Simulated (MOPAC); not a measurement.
# One shape, several levels: C9H16 (SMILES CC1([C@H]2C[C@H](C)C2)CC1)

We compute a comparison of 5 runs (MNDO, PM6, PM6-ORG, PM7, RM1) of C9H16. 

The calculation is run with MOPAC 23.2.5.

7 further runs of the same task are left out: 1 that didn't finish, 6 set aside as unsound or not needed.

**1. The molecule**

The species is C9H16 (25 atoms), meant as a singlet with charge 0. As SMILES, `CC1([C@H]2C[C@H](C)C2)CC1`. Geometry: a rough force-field guess. This is one conformer, not always the lowest.

Some bond lengths: C1–C2 1.511 Å, C2–C3 1.540 Å, C3–C4 1.551 Å, C4–C5 1.549 Å, C5–C6 1.521 Å, C3–C7 1.551 Å, C5–C7 1.549 Å, C2–C8 1.518 Å, C2–C9 1.518 Å, C8–C9 1.501 Å, C1–H10 1.094 Å, C1–H11 1.094 Å, C1–H12 1.096 Å, C3–H13 1.103 Å, C4–H14 1.094 Å, C4–H15 1.095 Å. Some angles: C1–C2–C3 115.2°, C1–C2–C8 116.4°, C1–C2–C9 116.7°, C3–C2–C8 119.1°, C3–C2–C9 118.8°, C8–C2–C9 59.2°, C2–C3–C4 120.4°, C2–C3–C7 120.9°, C4–C3–C7 87.3°, C3–C4–C5 88.3°.

**2. Energy and gradient at MNDO (run 1)**

Input file job.mop:

```
MNDO SINGLET 1SCF DISP BONDS GRADIENTS AUX(PRECISION=6) T=10M THREADS=1
C9H16

C -1.850200 1 -1.126500 1 -0.897300 1
C -1.438500 1 0.040500 1 -0.029500 1
C 0.080900 1 0.229600 1 0.139500 1
C 0.955500 1 -0.915500 1 0.714100 1
C 2.104400 1 -0.438400 1 -0.208100 1
C 3.128000 1 0.492800 1 0.423600 1
C 1.024500 1 0.233700 1 -1.091600 1
C -2.333800 1 1.265900 1 -0.076200 1
C -2.352300 1 0.379500 1 1.134900 1
H -1.441900 1 -2.065500 1 -0.513300 1
H -1.503900 1 -0.986900 1 -1.925600 1
H -2.939900 1 -1.238000 1 -0.935400 1
H 0.237400 1 1.147900 1 0.730600 1
H 1.148100 1 -0.861200 1 1.789700 1
H 0.607800 1 -1.926900 1 0.477700 1
H 2.617900 1 -1.265300 1 -0.714600 1
H 3.740300 1 -0.049800 1 1.151000 1
H 2.655800 1 1.334000 1 0.940900 1
H 3.797400 1 0.899700 1 -0.341100 1
H 0.703700 1 -0.398900 1 -1.926100 1
H 1.273200 1 1.223300 1 -1.486200 1
H -3.200800 1 1.254500 1 -0.727600 1
H -1.876100 1 2.244600 1 0.018300 1
H -3.231800 1 -0.231900 1 1.304400 1
H -1.905800 1 0.758700 1 2.047700 1
```

Command:

```console
$ mopac job.mop
```

job.out:

```text
MOPAC v23.2.5
MNDO CALCULATION RESULTS
[...]
           Empirical Formula: C9 H16  =    25 atoms
      MOLECULAR POINT GROUP   :   C1
[...]
     SCF FIELD WAS ACHIEVED
[...]
                              SUM =         13.85444 KCAL/MOL = FINAL HEAT OF FORMATION
          TOTAL ENERGY            =      -1377.24922 EV
          ELECTRONIC ENERGY       =      -7581.26117 EV
          CORE-CORE REPULSION     =       6204.01196 EV
          COSMO AREA              =        183.42 SQUARE ANGSTROMS
          COSMO VOLUME            =        191.34 CUBIC ANGSTROMS
          GRADIENT NORM           =         87.34551          =       17.46910 PER ATOM
          IONIZATION POTENTIAL    =         10.800308 EV
          HOMO LUMO ENERGIES (EV) =        -10.800  2.522
          NO. OF FILLED LEVELS    =         26
          MOLECULAR WEIGHT        =        124.2254         POINT GROUP:  C1
[...]
              NET ATOMIC CHARGES AND DIPOLE CONTRIBUTIONS
  ATOM NO.   TYPE          CHARGE      No. of ELECS.   s-Pop       p-Pop
    1          C           0.076359        3.9236     1.20448     2.71916
    2          C          -0.139909        4.1399     1.20617     2.93374
    3          C          -0.021751        4.0218     1.21998     2.80177
    4          C          -0.005850        4.0058     1.22573     2.78012
    5          C          -0.092804        4.0928     1.22391     2.86890
    6          C           0.054497        3.9455     1.20924     2.73626
    7          C          -0.005088        4.0051     1.22562     2.77947
    8          C          -0.048545        4.0485     1.21188     2.83666
    9          C          -0.048539        4.0485     1.21189     2.83665
   10          H          -0.005107        1.0051     1.00511
   11          H          -0.005463        1.0055     1.00546
   12          H          -0.010225        1.0102     1.01023
[...]
 DIPOLE           X         Y         Z       TOTAL
 POINT-CHG.    -0.066     0.046     0.034     0.087
 HYBRID         0.002     0.003     0.006     0.007
 SUM           -0.063     0.049     0.040     0.089
[...]
 * JOB ENDED NORMALLY *
[...]
```

Wall time 0.06 s (1 thread of Arm Neoverse N1, shared host).

**3. Energy and forces at PM6 (run 2)**

Input file input.mop:

```
GRADIENTS SINGLET DISP 1SCF BONDS PM6 AUX(PRECISION=6) T=10M THREADS=1
PM6 gradient

C     -1.850200 1    -1.126500 1    -0.897300 1
C     -1.438500 1     0.040500 1    -0.029500 1
C      0.080900 1     0.229600 1     0.139500 1
C      0.955500 1    -0.915500 1     0.714100 1
C      2.104400 1    -0.438400 1    -0.208100 1
C      3.128000 1     0.492800 1     0.423600 1
C      1.024500 1     0.233700 1    -1.091600 1
C     -2.333800 1     1.265900 1    -0.076200 1
C     -2.352300 1     0.379500 1     1.134900 1
H     -1.441900 1    -2.065500 1    -0.513300 1
H     -1.503900 1    -0.986900 1    -1.925600 1
H     -2.939900 1    -1.238000 1    -0.935400 1
H      0.237400 1     1.147900 1     0.730600 1
H      1.148100 1    -0.861200 1     1.789700 1
H      0.607800 1    -1.926900 1     0.477700 1
H      2.617900 1    -1.265300 1    -0.714600 1
H      3.740300 1    -0.049800 1     1.151000 1
H      2.655800 1     1.334000 1     0.940900 1
H      3.797400 1     0.899700 1    -0.341100 1
H      0.703700 1    -0.398900 1    -1.926100 1
H      1.273200 1     1.223300 1    -1.486200 1
H     -3.200800 1     1.254500 1    -0.727600 1
H     -1.876100 1     2.244600 1     0.018300 1
H     -3.231800 1    -0.231900 1     1.304400 1
H     -1.905800 1     0.758700 1     2.047700 1
```

Command:

```console
$ mopac input.mop
```

input.out:

```text
MOPAC v23.2.5
PM6 CALCULATION RESULTS
[...]
           Empirical Formula: C9 H16  =    25 atoms
      MOLECULAR POINT GROUP   :   C1
[...]
     SCF FIELD WAS ACHIEVED
[...]
                              SUM =          3.34240 KCAL/MOL = FINAL HEAT OF FORMATION
          TOTAL ENERGY            =      -1319.46474 EV
          ELECTRONIC ENERGY       =      -7644.18434 EV
          CORE-CORE REPULSION     =       6324.71960 EV
          COSMO AREA              =        183.42 SQUARE ANGSTROMS
          COSMO VOLUME            =        191.34 CUBIC ANGSTROMS
          GRADIENT NORM           =         56.72426          =       11.34485 PER ATOM
          IONIZATION POTENTIAL    =         10.228581 EV
          HOMO LUMO ENERGIES (EV) =        -10.229  2.742
          NO. OF FILLED LEVELS    =         26
          MOLECULAR WEIGHT        =        124.2254         POINT GROUP:  C1
[...]
              NET ATOMIC CHARGES AND DIPOLE CONTRIBUTIONS
  ATOM NO.   TYPE          CHARGE      No. of ELECS.   s-Pop       p-Pop
    1          C          -0.484529        4.4845     1.08319     3.40134
    2          C           0.104372        3.8956     1.06670     2.82893
    3          C          -0.080275        4.0803     1.09699     2.98329
    4          C          -0.324378        4.3244     1.10225     3.22213
    5          C          -0.021266        4.0213     1.08274     2.93853
    6          C          -0.488425        4.4884     1.08496     3.40347
    7          C          -0.323932        4.3239     1.10222     3.22171
    8          C          -0.366216        4.3662     1.08500     3.28121
    9          C          -0.364924        4.3649     1.08489     3.28003
   10          H           0.156706        0.8433     0.84329
   11          H           0.156563        0.8434     0.84344
   12          H           0.152440        0.8476     0.84756
[...]
 DIPOLE           X         Y         Z       TOTAL
 POINT-CHG.     0.566    -0.298    -0.205     0.672
 HYBRID        -0.164     0.083     0.055     0.192
 SUM            0.402    -0.214    -0.151     0.480
[...]
 * JOB ENDED NORMALLY *
[...]
```

Wall time 0.06 s (1 thread of Arm Neoverse N1, shared host).

Runs 3 to 4 aren't shown in full; the table further down has their settings and results.

**4. Energy and gradient at RM1 (run 5)**

Input file c9h16.mop:

```
RM1 GRADIENTS BONDS 1SCF DISP THREADS=1 AUX(PRECISION=6)
RM1 gradient
CC1([C@H]2C[C@H](C)C2)CC1
C     -1.850200 1    -1.126500 1    -0.897300 1
C     -1.438500 1     0.040500 1    -0.029500 1
C      0.080900 1     0.229600 1     0.139500 1
C      0.955500 1    -0.915500 1     0.714100 1
C      2.104400 1    -0.438400 1    -0.208100 1
C      3.128000 1     0.492800 1     0.423600 1
C      1.024500 1     0.233700 1    -1.091600 1
C     -2.333800 1     1.265900 1    -0.076200 1
C     -2.352300 1     0.379500 1     1.134900 1
H     -1.441900 1    -2.065500 1    -0.513300 1
H     -1.503900 1    -0.986900 1    -1.925600 1
H     -2.939900 1    -1.238000 1    -0.935400 1
H      0.237400 1     1.147900 1     0.730600 1
H      1.148100 1    -0.861200 1     1.789700 1
H      0.607800 1    -1.926900 1     0.477700 1
H      2.617900 1    -1.265300 1    -0.714600 1
H      3.740300 1    -0.049800 1     1.151000 1
H      2.655800 1     1.334000 1     0.940900 1
H      3.797400 1     0.899700 1    -0.341100 1
H      0.703700 1    -0.398900 1    -1.926100 1
H      1.273200 1     1.223300 1    -1.486200 1
H     -3.200800 1     1.254500 1    -0.727600 1
H     -1.876100 1     2.244600 1     0.018300 1
H     -3.231800 1    -0.231900 1     1.304400 1
H     -1.905800 1     0.758700 1     2.047700 1
```

Command:

```console
$ mopac c9h16.mop
```

c9h16.out:

```text
MOPAC v23.2.5
RM1 CALCULATION RESULTS
[...]
           Empirical Formula: C9 H16  =    25 atoms
      MOLECULAR POINT GROUP   :   C1
[...]
     SCF FIELD WAS ACHIEVED
[...]
                              SUM =         10.19968 KCAL/MOL = FINAL HEAT OF FORMATION
          TOTAL ENERGY            =      -1354.57876 EV
          ELECTRONIC ENERGY       =      -7630.37618 EV
          CORE-CORE REPULSION     =       6275.79742 EV
          COSMO AREA              =        183.42 SQUARE ANGSTROMS
          COSMO VOLUME            =        191.34 CUBIC ANGSTROMS
          GRADIENT NORM           =         69.84674          =       13.96935 PER ATOM
          IONIZATION POTENTIAL    =         10.281604 EV
          HOMO LUMO ENERGIES (EV) =        -10.282  3.030
          NO. OF FILLED LEVELS    =         26
          MOLECULAR WEIGHT        =        124.2254         POINT GROUP:  C1
[...]
              NET ATOMIC CHARGES AND DIPOLE CONTRIBUTIONS
  ATOM NO.   TYPE          CHARGE      No. of ELECS.   s-Pop       p-Pop
    1          C          -0.147876        4.1479     1.14907     2.99880
    2          C          -0.059542        4.0595     1.17896     2.88058
    3          C          -0.045525        4.0455     1.18831     2.85722
    4          C          -0.138112        4.1381     1.18277     2.95534
    5          C          -0.080456        4.0805     1.18576     2.89470
    6          C          -0.166819        4.1668     1.15336     3.01346
    7          C          -0.137594        4.1376     1.18271     2.95488
    8          C          -0.187575        4.1876     1.16802     3.01955
    9          C          -0.186947        4.1869     1.16793     3.01901
   10          H           0.062608        0.9374     0.93739
   11          H           0.062224        0.9378     0.93778
   12          H           0.057279        0.9427     0.94272
[...]
 DIPOLE           X         Y         Z       TOTAL
 POINT-CHG.     0.202    -0.106    -0.072     0.239
 HYBRID        -0.070     0.040     0.029     0.086
 SUM            0.132    -0.066    -0.043     0.154
[...]
 * JOB ENDED NORMALLY *
[...]
```

Wall time 0.06 s (1 thread of Arm Neoverse N1, shared host).

**5. Overview of the runs**

| run | level | heat of formation (kcal/mol) | dipole moment (D) | HOMO energy (eV) | LUMO energy (eV) | wall time |
| --- | --- | --- | --- | --- | --- | --- |
| 1 | MNDO | 13.85 | 0.09 | -10.80 | 2.52 | 0.06 s |
| 2 | PM6 | 3.34 | 0.48 | -10.23 | 2.74 | 0.06 s |
| 3 | PM6-ORG | 5.70 | 0.24 | -10.56 | 3.17 | 0.06 s |
| 4 | PM7 | 9.98 | 0.39 | -10.28 | 2.55 | 0.06 s |
| 5 | RM1 | 10.20 | 0.15 | -10.28 | 3.03 | 0.06 s |

**6. Summary of results**

```
                                        quantity          value
                             run 5: total energy   -49.77985 Eh
                            run 5: dipole moment         0.15 D
                              run 5: HOMO energy      -10.28 eV
                              run 5: LUMO energy        3.03 eV
                            run 5: HOMO–LUMO gap       13.31 eV
run 5: heat of formation at this unrelaxed shape  10.2 kcal/mol
                 run 5: largest force on an atom     1.611 eV/Å
```

In words: The dipole moment (its size) runs from 0.09 D (MNDO) to 0.48 D (PM6). The two dipoles point in opposite directions. The HOMO–LUMO gap runs from 12.83 eV (PM7) to 13.73 eV (PM6-ORG). Force-field and semi-empirical energies have zeros of their own, so their totals don't compare. All runs together took 0.3 s, the longest 0.06 s.
